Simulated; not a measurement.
# HoZnO2: one candidate of a structure search, part 2 of 2

Aim: relax a trial structure of HoZnO2 and see where it ends.

DFT PBE, scalar-relativistic, plane waves, PAW; 4f electrons in the core of a trivalent norm-conserving potential. Earlier steps stand in the parts before.

**4. Another rough relaxation**

The end of the coarse run is made exact in the group found at a tolerance of 0.06 Å and reduced to its primitive cell.

Input file input.yaml:

```yaml
crystal:
  lattice:
    - [-2.50609144, 2.50609144, 3.8043783111]
    - [2.50609144, -2.50609144, 3.8043783111]
    - [2.50609144, 2.50609144, -3.8043783111]
  atoms:
    - { symbol: Ho, position: [0.0, 0.0, 0.0] }
    - { symbol: Zn, position: [0.5, 0.5, 0.0] }
    - { symbol: O, position: [0.2685605487, 0.2685605487, 0.0] }
    - { symbol: O, position: [0.7314394513, 0.7314394513, 0.0] }
basis:
  ecutwfc: 690
kpoints:
  mp_grid: { grid: [6, 6, 6] }
hamiltonian:
  xc: pbe
  pseudopotentials:
    kind: paw
    paw: { Ho: "pseudopotentials/pbe/nc/lanthanide_3plus/Ho.nc.paw" }
scf:
  occupations: { method: gaussian, width: 0.1 }
  lower_state_search: "off"
output:
  forces: true
  stress: true
  eigenvalues: true
relax:
  adjacent_minimum: "off"
  f_tol: 0.04
  max_steps: 70
  cell: { stress_tol: 0.4 }
```

Started as:

```sh
$ dft run input.yaml --threads 1 --pin off --max-ram 2560MiB --backend cpu --events-out ev --progress --plain --runs-dir out
```

The program printed, cut to the lines that bear on the results:

```text
[...]
relax step   2: F+E_penalty+E_count = -5655.39387715 eV  Δ(F+E_penalty+E_count) = -2.522e-9 eV  max|allowed force component| = 1.614e-3 eV/Å  Δτ_max = 0.0000 Å  P = -0.021 GPa  Ω = 95.574 Å³  stress off target by 3.09e-2 GPa  SCF on the basis re-selected at this cell (its energy is not [...]
SCF converged after 3 iterations
Free energy (F): -5655.393877 eV
[...]
E sigma→0 (E₀):  -5655.383537 eV
Entropy (-TS):   -0.020681 eV (-5.170 meV/atom)
Fermi energy:    4.858932 eV
[...]
--- Forces (eV/Å), atoms counted from 1 ---
  atom   1  Ho     0.00000000     0.00000000     0.00000000
  atom   2  Zn     0.00000000     0.00000000     0.00000000
  atom   3  O      0.00000000    -0.00000000     0.00161358
  atom   4  O     -0.00000000    -0.00000000    -0.00161358
[...]
--- Stress (GPa, compression-positive) ---
       -0.030873       0.000000       0.000000
        0.000000      -0.030873       0.000000
       -0.000000      -0.000000      -0.000982
  P = ⅓ Tr σ = -0.0209 GPa (-0.209 kbar)
--- Band table (eV; the first three rows and the last of 30) ---
[... band rows left out ...]
[...]
--- Relaxed structure (1 steps of the walk, 1 accepted, 1 SCFs on fresh bases) ---
  F+E_penalty+E_count = -5655.39387715 eV   max|allowed force component| = 1.614e-3 eV/Å   (the final SCF, on the basis selected at the relaxed cell)
  cell:  # Å, volume = 95.5735 Å³
    - [-2.50609144, 2.50609144, 3.8043783111]
    - [2.50609144, -2.50609144, 3.8043783111]
    - [2.50609144, 2.50609144, -3.8043783111]
  atoms:
    - { symbol: Ho, position: [0.0, 0.0, 0.0] }
    - { symbol: Zn, position: [0.5, 0.5, 0.0] }
    - { symbol: O, position: [0.2685605487, 0.2685605487, 0.0] }
    - { symbol: O, position: [0.7314394512999999, 0.7314394512999999, 0.0] }
```

Wall time 18 s (1 thread of Arm Neoverse V1, shared host); peak memory 0.46 GiB.

**5. Relaxation on the finer mesh**

The end of the coarse run is made exact in the group found at a tolerance of 0.06 Å and reduced to its primitive cell.

input.yaml: that of step 4 with these lines changed.

```diff
@@ -13,3 +13,3 @@
 kpoints:
-  mp_grid: { grid: [6, 6, 6] }
+  mp_grid: { grid: [14, 14, 14] }
 hamiltonian:
@@ -21,3 +21,2 @@
   occupations: { method: gaussian, width: 0.1 }
-  lower_state_search: "off"
 output:
@@ -28,4 +27,4 @@
   adjacent_minimum: "off"
-  f_tol: 0.04
-  max_steps: 70
-  cell: { stress_tol: 0.4 }
+  f_tol: 0.01
+  max_steps: 80
+  cell: { stress_tol: 0.05 }
```

Started as:

```sh
$ dft run input.yaml --threads 1 --pin off --max-ram 2560MiB --backend cpu --events-out ev --progress --plain --runs-dir out
```

The program printed:

```text
Warning: RAYON_NUM_THREADS=1 ignored (pool sized by the plan → 1); use --threads N
Ho: read from a norm-conserving record beside PAW files; such a site has no one-centre terms, and under a hybrid no exact exchange with its core (scaled_semilocal), whatever hamiltonian.pseudopotentials.frozen_core_exchange says
[... 10 set-up lines as earlier in the session ...]
Crystal: 4 atoms, lattice volume = 95.574 Å³
Basis set: ecut = 690 eV, 3921 PW (Γ), exchange–correlation on 90×90×90 points (8 copies of the dense FFT grid, shifted against one another)
Bands: 22, of which v1, the nominal top of the filled ones, is band 18 counted from 1 (17 counted from 0)
[... 1 set-up line as earlier in the session ...]
Space group: I4/mmm (ITA 139), of the structure as read, at distance tolerance 4.6e-5 Å
k-points: 244 of 2744
[... 6 set-up lines as earlier in the session ...]
Initial density: superposition of atomic densities (chi_scale 0.1, normalization cell, long waves kept (reshape's long-wave potential 0.00 eV rms))
[... 2 set-up lines as earlier in the session ...]
SCF iter   1: F=—  HF=-5656.056672 eV  |F-HF|=—  |Δ(HF+E_count)|=         —  Δρ=4.43e-2  dr2=1.97e0  ethr=3.10e-3  ⟨swp⟩=5.7  Hψ=28595  notcnv=0
preconditioner: auto → LDOS  [metal: Δε(μ)=0.003 eV  Ē_g=9.339 eV  σ=0.100 eV  W_gap=0.01  n_scr=14 (ndim 8)  ℏωp=19.7 eV  f_vac=0.033  D(μ)=2.89/eV (n_scr^D=14)  β→1.0]
SCF iter   2: F=—  HF=-5655.870894 eV  |F-HF|=—  |Δ(HF+E_count)|=   1.86e-1  Δρ=5.16e-2  dr2=1.58e0  ethr=3.10e-3  ⟨swp⟩=3.5  Hψ=14052  notcnv=0  defer=41
SCF iter   3: F=—  HF=-5655.514879 eV  |F-HF|=—  |Δ(HF+E_count)|=   3.56e-1  Δρ=1.92e-2  dr2=3.72e-1  ethr=3.10e-3  ⟨swp⟩=3.0  Hψ=12152  notcnv=0  defer=33
SCF iter   4: F=—  HF=-5655.400071 eV  |F-HF|=—  |Δ(HF+E_count)|=   1.15e-1  Δρ=8.04e-3  dr2=9.47e-2  ethr=1.06e-3  ⟨swp⟩=3.0  Hψ=12281  notcnv=0  defer=41
SCF iter   5: F=—  HF=-5655.397038 eV  |F-HF|=—  |Δ(HF+E_count)|=   3.03e-3  Δρ=4.01e-3  dr2=2.07e-2  ethr=2.71e-4  ⟨swp⟩=2.7  Hψ=10641  notcnv=0  defer=41
SCF iter   6: F=—  HF=-5655.397619 eV  |F-HF|=—  |Δ(HF+E_count)|=   5.81e-4  Δρ=1.11e-3  dr2=1.07e-3  ethr=5.92e-5  ⟨swp⟩=2.1  Hψ=10061  notcnv=0  defer=41
SCF iter   7: F=—  HF=-5655.398253 eV  |F-HF|=—  |Δ(HF+E_count)|=   6.34e-4  Δρ=2.88e-4  dr2=7.47e-5  ethr=3.07e-6  ⟨swp⟩=2.2  Hψ=10198  notcnv=0  defer=40
SCF iter   8: F=—  HF=-5655.398342 eV  |F-HF|=—  |Δ(HF+E_count)|=   8.93e-5  Δρ=8.29e-5  dr2=4.74e-6  ethr=2.13e-7  ⟨swp⟩=2.0  Hψ=9177  notcnv=0  defer=40
SCF iter   9: F=—  HF=-5655.398346 eV  |F-HF|=—  |Δ(HF+E_count)|=   3.66e-6  Δρ=1.82e-5  dr2=3.08e-7  ethr=1.36e-8  ⟨swp⟩=2.0  Hψ=8986  notcnv=0  defer=40
SCF iter  10: F=-5655.398346 eV  HF=-5655.398346 eV  |F-HF|=1.63e-8  |Δ(HF+E_count)|=   1.17e-7  Δρ=6.08e-6  dr2=3.59e-8  ethr=2.86e-10  ⟨swp⟩=9.8  Hψ=33860  notcnv=0
SCF 1 converged in 10 iterations: F = -5655.398346 eV  dr2 = 3.59e-8
relax step   1: F+E_penalty+E_count = -5655.39834594 eV  Δ(F+E_penalty+E_count) = +0.000e0 eV  max|allowed force component| = 3.667e-3 eV/Å  Δτ_max = 0.0000 Å  P = -0.058 GPa  Ω = 95.574 Å³  (10 SCF iters, dr2 threshold 1.00e-7 eV, accepted)
Crystal: 4 atoms, lattice volume = 95.135 Å³
Initial density: handed on by an earlier stage of this run
Initial wavefunctions: those handed on with the density
iter 1 solved again at ethr=3.40e-7 eV; its pass at ethr=3.10e-3 eV (dr2=1.19e-4 eV) is discarded
SCF iter   1: F=—  HF=-5655.398486 eV  |F-HF|=—  |Δ(HF+E_count)|=         —  Δρ=2.95e-4  dr2=9.87e-5  ethr=3.40e-7  ⟨swp⟩=3.9  Hψ=36926  notcnv=0
preconditioner: auto → LDOS  [metal: Δε(μ)=0.004 eV  Ē_g=9.201 eV  σ=0.100 eV  W_gap=0.02  n_scr=14 (ndim 8)  ℏωp=19.8 eV  f_vac=0.077  D(μ)=3.33/eV (n_scr^D=26)  β→1.0]
SCF iter   2: F=—  HF=-5655.398477 eV  |F-HF|=—  |Δ(HF+E_count)|=   8.38e-6  Δρ=2.17e-4  dr2=2.95e-5  ethr=2.82e-7  ⟨swp⟩=2.0  Hψ=8455  notcnv=0
SCF iter   3: F=—  HF=-5655.398480 eV  |F-HF|=—  |Δ(HF+E_count)|=   3.06e-6  Δρ=1.59e-4  dr2=1.66e-5  ethr=8.43e-8  ⟨swp⟩=2.0  Hψ=9038  notcnv=0
SCF iter   4: F=—  HF=-5655.398470 eV  |F-HF|=—  |Δ(HF+E_count)|=   9.87e-6  Δρ=4.62e-5  dr2=2.27e-6  ethr=4.74e-8  ⟨swp⟩=2.0  Hψ=7501  notcnv=0
SCF iter   5: F=—  HF=-5655.398528 eV  |F-HF|=—  |Δ(HF+E_count)|=   5.72e-5  Δρ=1.81e-5  dr2=2.99e-7  ethr=6.50e-9  ⟨swp⟩=2.5  Hψ=9406  notcnv=0
SCF iter   6: F=—  HF=-5655.398528 eV  |F-HF|=—  |Δ(HF+E_count)|=   4.67e-9  Δρ=4.86e-6  dr2=2.14e-8  ethr=8.54e-10  ⟨swp⟩=2.1  Hψ=9347  notcnv=0
SCF iter   7: F=-5655.398528 eV  HF=-5655.398528 eV  |F-HF|=2.60e-9  |Δ(HF+E_count)|=   5.00e-9  Δρ=2.03e-6  dr2=4.96e-9  ethr=4.54e-11  ⟨swp⟩=5.8  Hψ=23818  notcnv=0
SCF 2 converged in 7 iterations: F = -5655.398528 eV  dr2 = 4.96e-9
relax step   2: F+E_penalty+E_count = -5655.39852753 eV  Δ(F+E_penalty+E_count) = -1.816e-4 eV  max|allowed force component| = 3.572e-3 eV/Å  Δτ_max = 0.0001 Å  P = -0.021 GPa  Ω = 95.135 Å³  energy of the carried Pulay correction = +1.073e-5 eV  (7 SCF iters, dr2 threshold 1.59e-8 eV, accepted)
Crystal: 4 atoms, lattice volume = 94.539 Å³
iter 1 solved again at ethr=6.80e-7 eV; its pass at ethr=3.10e-3 eV (dr2=2.38e-4 eV) is discarded
SCF iter   1: F=—  HF=-5655.398607 eV  |F-HF|=—  |Δ(HF+E_count)|=         —  Δρ=4.38e-4  dr2=2.05e-4  ethr=6.80e-7  ⟨swp⟩=3.9  Hψ=37125  notcnv=0
preconditioner: auto → LDOS  [metal: Δε(μ)=0.002 eV  Ē_g=9.205 eV  σ=0.100 eV  W_gap=0.01  n_scr=14 (ndim 8)  ℏωp=19.8 eV  f_vac=0.075  D(μ)=3.34/eV (n_scr^D=26)  β→1.0]
SCF iter   2: F=—  HF=-5655.398579 eV  |F-HF|=—  |Δ(HF+E_count)|=   2.84e-5  Δρ=3.11e-4  dr2=5.64e-5  ethr=5.87e-7  ⟨swp⟩=2.0  Hψ=8485  notcnv=0
SCF iter   3: F=—  HF=-5655.398584 eV  |F-HF|=—  |Δ(HF+E_count)|=   5.73e-6  Δρ=2.24e-4  dr2=3.22e-5  ethr=1.61e-7  ⟨swp⟩=2.1  Hψ=9301  notcnv=0
SCF iter   4: F=—  HF=-5655.398573 eV  |F-HF|=—  |Δ(HF+E_count)|=   1.15e-5  Δρ=6.52e-5  dr2=4.17e-6  ethr=9.21e-8  ⟨swp⟩=2.0  Hψ=7536  notcnv=0
SCF iter   5: F=—  HF=-5655.398576 eV  |F-HF|=—  |Δ(HF+E_count)|=   3.25e-6  Δρ=2.30e-5  dr2=4.51e-7  ethr=1.19e-8  ⟨swp⟩=2.8  Hψ=9670  notcnv=0
SCF iter   6: F=—  HF=-5655.398629 eV  |F-HF|=—  |Δ(HF+E_count)|=   5.31e-5  Δρ=6.15e-6  dr2=3.11e-8  ethr=1.29e-9  ⟨swp⟩=2.1  Hψ=9273  notcnv=0
SCF iter   7: F=—  HF=-5655.398629 eV  |F-HF|=—  |Δ(HF+E_count)|=   2.91e-9  Δρ=2.33e-6  dr2=6.81e-9  ethr=8.87e-11  ⟨swp⟩=2.2  Hψ=9546  notcnv=0
SCF iter   8: F=—  HF=-5655.398629 eV  |F-HF|=—  |Δ(HF+E_count)|=  1.56e-10  Δρ=8.83e-7  dr2=6.24e-10  ethr=1.95e-11  ⟨swp⟩=2.0  Hψ=8071  notcnv=0
SCF iter   9: F=-5655.398629 eV  HF=-5655.398629 eV  |F-HF|=9.09e-12  |Δ(HF+E_count)|=  6.82e-11  Δρ=1.26e-7  dr2=9.24e-12  ethr=1.00e-12  ⟨swp⟩=5.6  Hψ=31080  notcnv=0
SCF 3 converged in 9 iterations: F = -5655.398629 eV  dr2 = 9.24e-12
relax step   3: F+E_penalty+E_count = -5655.39862911 eV  Δ(F+E_penalty+E_count) = -1.016e-4 eV  max|allowed force component| = 2.427e-3 eV/Å  Δτ_max = 0.0002 Å  P = -0.000 GPa  Ω = 94.539 Å³  energy of the carried Pulay correction = +2.531e-5 eV  (9 SCF iters, accepted)
Initial wavefunctions: pseudopotential atomic-orbital guess (no wavefunctions were taken with the density)
iter 1 solved again at ethr=4.51e-8 eV; its pass at ethr=3.10e-3 eV (dr2=1.58e-5 eV) is discarded
SCF iter   1: F=—  HF=-5655.398550 eV  |F-HF|=—  |Δ(HF+E_count)|=         —  Δρ=4.12e-6  dr2=1.56e-9  ethr=4.51e-8  ⟨swp⟩=4.4  Hψ=49521  notcnv=0
eigensolver tolerance schedule: the retry pair's looser diagonalisation over-reported the residual by 10115.31 of it (diagonalisation noise at 0.17 of the residual, at the tolerance the schedule requests for it); recorded, not acted on — ethr = c·dr2/N_el stays at c = 1.0e-1
preconditioner: auto → LDOS  [metal: Δε(μ)=0.002 eV  Ē_g=9.213 eV  σ=0.100 eV  W_gap=0.01  n_scr=14 (ndim 8)  ℏωp=19.8 eV  f_vac=0.076  D(μ)=3.33/eV (n_scr^D=26)  β→1.0]
SCF iter   2: F=—  HF=-5655.398607 eV  |F-HF|=—  |Δ(HF+E_count)|=   5.72e-5  Δρ=9.44e-7  dr2=2.68e-10  ethr=4.46e-12  ⟨swp⟩=4.1  Hψ=16899  notcnv=0
SCF iter   3: F=—  HF=-5655.398607 eV  |F-HF|=—  |Δ(HF+E_count)|=  4.46e-11  Δρ=4.41e-7  dr2=8.21e-11  ethr=1.00e-12  ⟨swp⟩=2.2  Hψ=8937  notcnv=0
SCF iter   4: F=—  HF=-5655.398607 eV  |F-HF|=—  |Δ(HF+E_count)|=  3.46e-11  Δρ=4.16e-7  dr2=9.65e-11  ethr=1.00e-12  ⟨swp⟩=8.5  Hψ=29525  notcnv=0
SCF iter   5: F=-5655.398607 eV  HF=-5655.398607 eV  |F-HF|=4.55e-12  |Δ(HF+E_count)|=  3.82e-11  Δρ=7.59e-8  dr2=3.05e-12  ethr=1.00e-12  ⟨swp⟩=5.0  Hψ=25623  notcnv=0
SCF 4 converged in 5 iterations: F = -5655.398607 eV  dr2 = 3.05e-12
relax step   4: F+E_penalty+E_count = -5655.39860710 eV  Δ(F+E_penalty+E_count) = +2.201e-5 eV  max|allowed force component| = 2.433e-3 eV/Å  Δτ_max = 0.0000 Å  P = -0.001 GPa  Ω = 94.539 Å³  stress off target by 4.46e-3 GPa  SCF on the basis re-selected at this cell (its energy is not comparable with the rows above)  (5 SCF iters)
basis re-selected at this cell: Δ(F+E_penalty+E_count) = +2.201e-5 eV, ΔP = -0.001 GPa vs the last step (what re-selecting the basis moved, of the pressure what is left beyond the Pulay correction that the steps carried, after the strain that the cell walked since its last selection, with what the two solves' SCF thresholds leave and, on support functions, any second-order correction that the steps lacked; it is no measure of the basis error at this ecutwfc). This SCF's stress stands 4.46e-3 GPa from its target on what of the cell is left free (relax.cell.stress_tol is 5.00e-2 GPa) and its largest allowed force component is 2.43e-3 eV/Å (relax.f_tol is 1.00e-2 eV/Å): within both
SCF converged after 5 iterations
Free energy (F): -5655.398607 eV
Harris-Foulkes:  -5655.398607 eV  (|F-HF|=4.55e-12)
Internal energy: -5655.381952 eV  (E = F + TS)
E sigma→0 (E₀):  -5655.390280 eV
Entropy (-TS):   -0.016655 eV (-4.164 meV/atom)
Fermi energy:    4.938164 eV
--- Per-component energies (eV) ---
  E_band       = -265.130427
  E_kinetic    = 770.111611
  E_local      = -3959.571957  (includes V_loc(G=0)·N_el)
  E_nonlocal   = 722.550490
  E_hartree    = 1551.917649
  E_xc         = -584.194726
  E_vxc        = -440.958937  (∫ρ·V_xc dr)
  E_paw        = -2139.831953  (= ΣΔE_a)
  E_vpaw       = -461.097388  (= ΣTr[D̂ρ^β])
  E_aug_tail   = 0.000576  (compensation charges beyond the density's cutoff)
  E_ewald      = -2016.363643
  E_smearing   = -0.016655  (= −TS)
  E_closure    = -0.000000  (closes the sum)
  Σ components = -5655.398607   (vs F -5655.398607, Δ=0.00e0)
--- Forces (eV/Å), atoms counted from 1 ---
  atom   1  Ho    -0.00000000     0.00000000     0.00000000
  atom   2  Zn     0.00000000     0.00000000     0.00000000
  atom   3  O      0.00000000     0.00000000     0.00243267
  atom   4  O      0.00000000     0.00000000    -0.00243267
  max |Σ_I F_I| component: 2.60e-18 eV/Å
--- Stress (GPa, compression-positive) ---
        0.000648       0.000000       0.000000
        0.000000       0.000648       0.000000
        0.000000       0.000000      -0.004455
  P = ⅓ Tr σ = -0.0011 GPa (-0.011 kbar)
--- Band table (eV; the first three rows and the last of 244) ---
  k-point 0: bands = ["-44.8860", "-19.9079", "-19.8531", "-19.8531", "-13.5174", "-12.1076", "-3.4027", "-2.6349", "-2.6349", "-2.4908", "-2.4684", "-0.4954", "1.5828", "1.7614", "1.7614", "2.2948", "2.2948", "4.0372", "6.2731", "7.0519", "8.6196", "8.6196"]
  k-point 1: bands = ["-44.8860", "-19.9084", "-19.8536", "-19.8533", "-13.5136", "-12.1098", "-3.4025", "-2.6361", "-2.6309", "-2.4899", "-2.4672", "-0.4767", "1.5856", "1.7484", "1.7970", "2.1901", "2.2965", "4.1288", "6.2666", "6.9252", "8.6240", "8.6350"]
  k-point 2: bands = ["-44.8859", "-19.9099", "-19.8549", "-19.8540", "-13.5031", "-12.1161", "-3.4017", "-2.6394", "-2.6198", "-2.4878", "-2.4638", "-0.4273", "1.5942", "1.7124", "1.8989", "1.9408", "2.3017", "4.3587", "6.2584", "6.6488", "8.6416", "8.6446"]
  k-point 243: bands = ["-44.8858", "-19.9317", "-19.8561", "-19.8561", "-13.3772", "-12.2025", "-3.3982", "-2.5687", "-2.5687", "-2.4861", "-2.4740", "-0.5803", "1.4797", "1.4797", "1.7053", "2.4962", "2.4962", "4.6504", "5.6752", "7.3448", "8.7374", "9.1328"]
--- Relaxed structure (3 steps of the walk, 3 accepted, 1 SCFs on fresh bases) ---
  F+E_penalty+E_count = -5655.39860710 eV   max|allowed force component| = 2.433e-3 eV/Å   (the final SCF, on the basis selected at the relaxed cell)
  cell:  # Å, volume = 94.5389 Å³
    - [-2.4923986583688813, 2.4923986583688813, 3.8046577452546333]
    - [2.4923986583688813, -2.4923986583688813, 3.8046577452546333]
    - [2.4923986583688813, 2.4923986583688813, -3.8046577452546333]
  atoms:
    - { symbol: Ho, position: [8.905875052256823e-22, 8.905875052256675e-22, 7.428656226984273e-36] }
    - { symbol: Zn, position: [0.5, 0.5, 4.558600495248317e-35] }
    - { symbol: O, position: [0.268574360388308, 0.268574360388308, 8.186588612474717e-36] }
    - { symbol: O, position: [0.7314256396116919, 0.7314256396116919, 3.5245018401728624e-35] }
```

It took 4.3 min on 1 thread of Arm Neoverse V1, shared host; peak memory 1 GiB.

Step by step:

| step | energy from step 1 (eV/cell) | largest force component (eV/Å) | pressure (GPa) | volume (Å³) |
| --- | --- | --- | --- | --- |
| 1 | 0.0000 | 0.0037 | -0.06 | 95.57 |
| 2 | -0.0002 | 0.0036 | -0.02 | 95.14 |
| 3 | -0.0003 | 0.0024 | 0.00 | 94.54 |
| 4 | -0.0003 | 0.0024 | 0.00 | 94.54 |

Step 1 is the start. Step 4 repeats the geometry before it on a plane-wave basis chosen anew for that cell, so its energy need not be comparable with the rows above.

Lengths and angles in the start's conventional setting:

|  | before | after | change |
| --- | --- | --- | --- |
| a (Å) | 5.012 | 4.985 | -0.5 % |
| b (Å) | 5.012 | 4.985 | -0.5 % |
| c (Å) | 7.609 | 7.609 | 0.0 % |
| volume (Å³/atom) | 23.89 | 23.63 | -1.1 % |
| shortest distance (Å) | 1.761 | 1.761 | 0.0 % |
| space group (0.01 Å) | I4/mmm | I4/mmm | same |

Forces and stress were held to the start's 16 operations: a distortion of lower symmetry was not tested.

**6. Outcome**

The summary covers parts 1 to 2. Changes of volume or cell count from the first structure of part 1.

| quantity | value |
| --- | --- |
| symmetry at the end (tolerance 0.05 Å) | space group I4/mmm (No. 139) |
| conventional cell | a = 4.985 Å, b = 4.985 Å, c = 7.609 Å, α = 90.00°, β = 90.00°, γ = 90.00° |
| volume | 23.63 Å³/atom |
| energy over the elements (uncorrected; H, N, O, F and Cl as molecules) | -1.26 eV/atom |
| gap on the mesh | none (metal) |

**Reading.** The space group I4/mmm (No. 139) is kept, and the volume per atom shrinks by 10.3 % from the first guess. A negative formation energy is needed for stability but isn't enough; other structures and compounds were not set against it here. No finished test with a distortion of lower symmetry is shown, so the end may be a saddle point. The runs treat Ho without spin-orbit coupling. Spin polarisation is off in the runs that give these values; a magnetic solution could lie lower. Where forces pass 15 eV/Å atoms stand far too close, the PAW spheres overlap strongly and those numbers are rough. The lanthanide's 4f electrons sit in the core of its potential, so it is trivalent by construction and shows no f bands or moments.

